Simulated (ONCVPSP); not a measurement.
**S: generating and testing an ONCV potential**

Aim: build the potential from the settings below, then test how well it stands in for the atom: other configurations, scattering, ghost states and the plane-wave cutoff that it needs.

Program: ONCVPSP 4.0.1.1 (patched build). Reference atom: PBEsol, scalar-relativistic, spherical and spin-unpolarised. All values are calculated.

**1. The atom and the settings**

Typed settings, in words:

```json
{
  "element": "sulfur (S, Z = 16)",
  "type": "optimised norm-conserving Vanderbilt (ONCV)",
  "frozen core": "[Ne]",
  "valence charge": "6",
  "reference configuration": "3s2 3p2 (charge +2)",
  "partial waves": "3s: rc 1.20 bohr, ncon 5, nbas 8, qcut 6.6 1/bohr, 2 projectors, debl 0.6 Ha; 3p: rc 1.50 bohr, ncon 4, nbas 8, qcut 5.9 1/bohr, 1 projector; d scattering state at 0.3 Ha: rc 1.60 bohr, ncon 4, nbas 7, qcut 7.2 1/bohr, 2 projectors, debl 2.1 Ha",
  "local potential": "polynomial inside 0.80 bohr (lpopt 4, dvloc0 0 Ha)",
  "core correction": "not asked for"
}
```

An earlier all-electron run gives the scale for the radii.

All-electron outer shells of the reference configuration (PBEsol, scalar-relativistic, ld1.x):

| shell | level (eV) | outermost node (bohr) | outermost maximum (bohr) |
| --- | --- | --- | --- |
| 2s | -236.94 | 0.13 | 0.39 |
| 2p | -182.09 | – | 0.33 |
| 3s | -39.32 | 0.60 | 1.37 |
| 3p | -27.94 | 0.57 | 1.50 |

**2. The generation run**

Contents of S.dat:

```
# ATOM AND REFERENCE CONFIGURATION
# atsym  z   nc   nv     iexc    psfile
  S 16.00    3    2  -116133      upf
#
#   n    l    f
    1    0    2.00
    2    0    2.00
    2    1    6.00
    3    0    2.00
    3    1    2.00
#
# PSEUDOPOTENTIAL AND OPTIMIZATION
# lmax
    2
#
#   l,   rc,      ep,       ncon, nbas, qcut
    0    1.20    0.00    5    8    6.60
    1    1.50    0.00    4    8    5.90
    2    1.60    0.30    4    7    7.20
#
# LOCAL POTENTIAL
# lloc, lpopt,  rc(5),   dvloc0
    4    4    0.80    0.00
#
# VANDERBILT-KLEINMAN-BYLANDER PROJECTORs
# l, nproj, debl
    0    2    0.60
    1    1    2.40
    2    2    2.10
#
# MODEL CORE CHARGE
# icmod, fcfact, rcfact
    0    0.00    0.00
#
# LOG DERIVATIVE ANALYSIS
# epsh1, epsh2, depsh
   -3.00    5.00    0.02
#
# OUTPUT GRID
# rlmax, drl
    6.00    0.01
#
# TEST CONFIGURATIONS
# ncnf
    4
# nvcnf
#   n    l    f
    2
    3    0    2.00
    3    1    4.00
#
    2
    3    0    2.00
    3    1    3.00
#
    2
    3    0    2.00
    3    1    1.00
#
    2
    3    0    2.00
    3    1    0.00
#
```

Command:

```
$ oncvpsp.x < S.dat > S.out
```

The output, S.out (without the consistency checks and plot data):

```text
ONCVPSP  (Optimized Norm-Conservinng Vanderbilt PSeudopotential)
scalar-relativistic version 4.0.1.1, modified

#   n    l    f        energy (Ha)
    1    0    2.00    -8.9234184E+01
    2    0    2.00    -8.7074131E+00
    2    1    6.00    -6.6917841E+00
    3    0    2.00    -1.4449830E+00
    3    1    2.00    -1.0266257E+00

Reference configufation results
  iterations    24
  all-electron total energy (Ha)   -3.97157223D+02

Begin loop to  construct optimized pseudo wave functions
and semi-local pseudopoentials for all angular momenta

WARNING wellstate: negative energy specified for n= 4 l=  0
WARNING scattering state with energy  0.25000000
WARNING will be used for the first projector

   Wellstate for l =  0  n =  5
     eigenvalue =   0.2500
     asymptotic potential =   0.7500
     half-point radius =  5.2933

Calculating optimized projector #   1

 for l=   0

    Fraction of norm inside rc  0.257885
    Optimizing pswf for qcut=   6.62 a_B^-1,  ecut=  21.88 Ha
    Residual kinetic energy error=  7.20D-03 Ha

    Energy error per electron        Cutoff
         Ha          eV             Ha
         0.01000     0.27211       18.44
         0.00100     0.02721       94.31
         0.00010     0.00272      115.97
         0.00001     0.00027      130.19

Calculating optimized projector #   2

 for l=   0

    Fraction of norm inside rc  0.042817
    Optimizing pswf for qcut=   6.62 a_B^-1,  ecut=  21.88 Ha
    Residual kinetic energy error=  2.25D-04 Ha

    Energy error per electron        Cutoff
         Ha          eV             Ha
         0.01000     0.27211        8.81
         0.00100     0.02721       13.58
         0.00010     0.00272       94.11
         0.00001     0.00027      153.37

Calculating optimized projector #   1

 for l=   1

    Fraction of norm inside rc  0.381520
    Optimizing pswf for qcut=   5.89 a_B^-1,  ecut=  17.33 Ha
    Residual kinetic energy error=  6.38D-05 Ha

    Energy error per electron        Cutoff
         Ha          eV             Ha
         0.01000     0.27211        4.52
         0.00100     0.02721       10.61
         0.00010     0.00272       16.44
         0.00001     0.00027       45.73

WARNING wellstate: moderately localized bound state found for n= 3 l=  2
WARNING scattering state with energy  0.05000000
WARNING will be used for the first projector

   Wellstate for l =  2  n =  4
     eigenvalue =   0.0500
     asymptotic potential =   0.5500
     half-point radius =  5.0573

   Wellstate for l =  2  n =  5
     eigenvalue =   2.1500
     asymptotic potential =   2.6500
     half-point radius =  3.1247

Calculating optimized projector #   1

 for l=   2

    Fraction of norm inside rc  0.147832
    Optimizing pswf for qcut=   7.21 a_B^-1,  ecut=  26.00 Ha
    Residual kinetic energy error=  1.01D-04 Ha

    Energy error per electron        Cutoff
         Ha          eV             Ha
         0.01000     0.27211       14.70
         0.00100     0.02721       20.81
         0.00010     0.00272       26.55
         0.00001     0.00027       62.17

Calculating optimized projector #   2

 for l=   2

    Fraction of norm inside rc  0.100906
    Optimizing pswf for qcut=   7.21 a_B^-1,  ecut=  26.00 Ha
    Residual kinetic energy error=  1.37D-03 Ha

    Energy error per electron        Cutoff
         Ha          eV             Ha
         0.01000     0.27211       20.62
         0.00100     0.02721       26.90
         0.00010     0.00272       57.23
         0.00001     0.00027       84.37

Construct Vanderbilt / Kleinmman-Bylander projectors

B matrix Hermiticity error, ll=   0
   1   2   -6.8997E-05

  Orthonormal projector coefficients -2.4746E+01  6.9021E+00

B matrix Hermiticity error, ll=   2
   1   2    5.4009E-05

  Orthonormal projector coefficients -3.1824E+00 -2.1496E+00

Pseudoatom total energy   -8.820076

Diagnostic tests using Vanderbilt-Kleinman-Bylander pseudopotentials
  1 or more projectors used as specified by nproj input data

   l    rcore       rmatch      e in        delta e   norm test  slope test

   0   1.2030564   1.2395838  -1.4449830  -0.0000027   1.0000596   1.0000317
   0   1.2030564   1.2395838   0.2500000   0.0000241   1.0001683   1.0001683

   1   1.5011057   1.5466825  -1.0266257  -0.0000016   1.0000022   1.0000738

   2   1.6032050   1.6518818   0.0500000   0.0000067   1.0000627   1.0000627
   2   1.6032050   1.6518818   2.1500000   0.0000101   1.0001798   1.0001798

 Testing for bound ghosts
   n   l    E NL Schr. Eq   E Basis Diag.   E Cutoff

       0                       -8.125852    179.59  WARNING - GHOST(-)
   1   0       -1.444986       -1.429583    179.59

   2   1       -1.026627       -1.021011     98.00

   3   2       -0.478066       -0.451774    100.45

 Testing for highly-localized positive-energy ghosts
       l    <radius>/rc     E Basis Diag.   E Cutoff

Test configuration 0

   n   l     f        eae           eps        diff
   1   0  2.0000  -89.23418351
   2   0  2.0000   -8.70741313
   2   1  6.0000   -6.69178407
   3   0  2.0000   -1.44498303   -1.44498571   -2.68D-06
   3   1  2.0000   -1.02662573   -1.02662736   -1.63D-06

    Total energies and differences
      AE_ref= -3.97157223D+02  AE_tst= -3.97157223D+02  dif=  0.00D+00
      PS_ref= -8.82007581D+00  PS_tst= -8.82007581D+00  dif=  0.00D+00
      PSP excitation error=  0.00D+00

Test configuration 1

   n   l     f        eae           eps        diff
   1   0  2.0000  -88.26247830
   2   0  2.0000   -7.76298304
   2   1  6.0000   -5.74458307
   3   0  2.0000   -0.63187900   -0.63236658   -4.88D-04
   3   1  4.0000   -0.25645142   -0.25698945   -5.38D-04

    Total energies and differences
      AE_ref= -3.97157223D+02  AE_tst= -3.98405760D+02  dif= -1.25D+00
      PS_ref= -8.82007581D+00  PS_tst= -1.00696887D+01  dif= -1.25D+00
      PSP excitation error=  1.08D-03

Test configuration 2

   n   l     f        eae           eps        diff
   1   0  2.0000  -88.70235913
   2   0  2.0000   -8.19387787
   2   1  6.0000   -6.17642025
   3   0  2.0000   -1.01275304   -1.01333017   -5.77D-04
   3   1  3.0000   -0.61576760   -0.61637616   -6.09D-04

    Total energies and differences
      AE_ref= -3.97157223D+02  AE_tst= -3.97974570D+02  dif= -8.17D-01
      PS_ref= -8.82007581D+00  PS_tst= -9.63785132D+00  dif= -8.18D-01
      PSP excitation error=  4.28D-04

Test configuration 3

   n   l     f        eae           eps        diff
   1   0  2.0000  -89.84911961
   2   0  2.0000   -9.29321392
   2   1  6.0000   -7.28043621
   3   0  2.0000   -1.91719785   -1.91561176    1.59D-03
   3   1  1.0000   -1.47860805   -1.47700971    1.60D-03

    Total energies and differences
      AE_ref= -3.97157223D+02  AE_tst= -3.95907754D+02  dif=  1.25D+00
      PS_ref= -8.82007581D+00  PS_tst= -7.57123457D+00  dif=  1.25D+00
      PSP excitation error=  6.28D-04

Test configuration 4

   n   l     f        eae           eps        diff
   1   0  2.0000  -90.54215536
   2   0  2.0000   -9.94498981
   2   1  6.0000   -7.93620840
   3   0  2.0000   -2.42003921   -2.41537642    4.66D-03

    Total energies and differences
      AE_ref= -3.97157223D+02  AE_tst= -3.94189389D+02  dif=  2.97D+00
      PS_ref= -8.82007581D+00  PS_tst= -5.85571123D+00  dif=  2.96D+00
      PSP excitation error=  3.47D-03
```

Run time: 3.9 s. Hardware: 1 thread of Neoverse-N1, shared host.

The projector energies used in the s channel were -1.445, 0.250 Ha; the program set a typed value aside. The projector energies used in the d channel were 0.050, 2.150 Ha; the program set a typed value aside.

Partial waves on a coarse radial grid (AE all-electron, PS pseudo):

```csv
r (bohr),3s AE,3s PS,3p AE,3p PS
0.080,0.1835,0.0436,-0.1418,0.0057
0.160,-0.1251,0.0817,-0.3106,0.0225
0.240,-0.3622,0.1164,-0.3844,0.0501
0.320,-0.4392,0.1557,-0.3654,0.0877
0.400,-0.3877,0.2054,-0.2821,0.1346
0.480,-0.2565,0.2623,-0.1620,0.1899
0.560,-0.0864,0.3191,-0.0254,0.2522
0.640,0.0944,0.3730,0.1134,0.3194
0.720,0.2676,0.4301,0.2458,0.3893
0.800,0.4230,0.4992,0.3663,0.4596
0.880,0.5556,0.5821,0.4723,0.5282
0.960,0.6640,0.6699,0.5629,0.5930
1.040,0.7485,0.7491,0.6381,0.6521
1.120,0.8105,0.8105,0.6983,0.7036
1.200,0.8521,0.8521,0.7442,0.7457
1.280,0.8757,0.8756,0.7770,0.7773
1.360,0.8838,0.8837,0.7980,0.7981
1.440,0.8790,0.8789,0.8087,0.8087
1.520,0.8637,0.8637,0.8103,0.8103
1.600,0.8400,0.8399,0.8042,0.8042
1.680,0.8098,0.8098,0.7917,0.7917
1.760,0.7749,0.7748,0.7738,0.7738
1.840,0.7365,0.7365,0.7516,0.7516
1.920,0.6961,0.6960,0.7261,0.7261
2.000,0.6545,0.6544,0.6980,0.6980
2.080,0.6125,0.6125,0.6681,0.6681
```

**3. Transferability, from the output's test configurations**

Excitation and ionisation energies from 3s2 3p2, with the error of the potential.

| valence configuration | charge | ΔE all-electron (eV) | error AE − PS (meV) |
| --- | --- | --- | --- |
| 3s2 3p4 | 0 | -33.974 | +29 |
| 3s2 3p3 | +1 | -22.241 | +12 |
| 3s2 3p1 | +3 | 34.000 | +17 |
| 3s2 3p0 | +4 | 80.759 | +94 |

**4. Logarithmic derivatives**

Taken from the files of the generation run. The phase is arctan(r·R′/R) of the radial function R, unwrapped, with energies in Ha. A pole is an energy at which the radial function vanishes at the test radius. The pseudo phase is shifted by a multiple of π to meet the all-electron one at the reference energy. Levels narrower than the energy grid can be missing from the poles. The last column is the largest difference on the grid between −0.5 and +0.5 Ha.

| channel | radius (bohr) | reference (Ha) | poles AE | poles PS | window around the reference with phases within 0.05 rad (Ha) | largest difference near zero (rad) |
| --- | --- | --- | --- | --- | --- | --- |
| s | 1.22 | -1.44 | 4.70 | 4.71 | the whole range | 0.000 |
| p | 1.52 | -1.03 | 1.72 | 1.35 | below 1.6 | 0.014 |
| d | 1.62 | 0.05 | 1.45 | 1.45 | the whole range | 0.000 |

Phases (rad) along the scan:

```csv
E (Ha),p AE,p PS,s AE,s PS
-2.98,0.939,0.923,0.595,0.595
-2.54,0.760,0.743,0.355,0.356
-2.10,0.447,0.430,0.043,0.043
-1.66,-0.067,-0.076,-0.303,-0.303
-1.22,-0.625,-0.626,-0.614,-0.614
-0.78,-0.994,-0.995,-0.850,-0.850
-0.34,-1.206,-1.211,-1.020,-1.020
0.10,-1.335,-1.346,-1.141,-1.141
0.54,-1.423,-1.440,-1.231,-1.231
0.98,-1.488,-1.515,-1.300,-1.300
1.42,-1.540,-1.582,-1.354,-1.354
1.86,-1.585,-1.651,-1.398,-1.398
2.30,-1.627,-1.739,-1.435,-1.435
2.74,-1.670,-1.883,-1.466,-1.466
3.18,-1.717,-2.238,-1.494,-1.494
3.62,-1.772,-3.382,-1.519,-1.518
4.06,-1.846,-4.188,-1.541,-1.540
4.50,-1.955,-4.424,-1.562,-1.561
4.94,-2.142,-4.530,-1.582,-1.581
```

**5. Convergence and ghost test**

From the same output: the cutoffs (Ha) at which the residual kinetic energy of the hardest occupied pseudo-wave falls to 1 and 0.1 mHa per electron are 94 Ha and 116 Ha.

The program's own ghost test: GHOST(-) flagged for s at -221.1 eV; no localised positive-energy state flagged.

Cutoff (Ha) at which the first wave of each channel reaches a given error (Ha per electron):

```csv
error,s,p,d
1.0e-02,18.4,4.5,14.7
3.2e-03,50.3,5.6,18.0
1.0e-03,94.3,10.6,20.8
3.2e-04,107.3,13.9,23.3
1.0e-04,116.0,16.4,26.5
3.2e-05,123.5,21.1,42.7
1.0e-05,130.2,45.7,62.2
```

**6. What came out**

| quantity | value |
| --- | --- |
| cutoffs for 1 and 0.1 mHa per electron, occupied waves | 94 Ha and 116 Ha |
| bound ghosts | s at -221.12 eV |
| GHOST(+) flags | none at low energy |
| largest test error (AE − PS) | +94 meV, for 3s2 3p0 |
| largest phase difference near zero energy, channels read | 0.014 rad |
| projector energies reset by the program | s: -1.445, 0.250 Ha; d: 0.050, 2.150 Ha |

**Reading.** A bound ghost (s) makes it unfit for use: electrons can fall into a state that the atom doesn't have. By total energies transferability is fair: the largest error is 94 meV on 80.8 eV, for 3s2 3p0. That test lies far up in energy; among those under 40 eV, nearer to bonding, the largest error is 29 meV. It counts as very hard, with 94 Ha needed at the looser tolerance. At the looser tolerance the 3s wave is the slowest; 3p needs 11 Ha. Near zero energy the phases of the channels with partial waves agree within 0.014 rad. These are tests on the free atom; a crystal test is still owed.
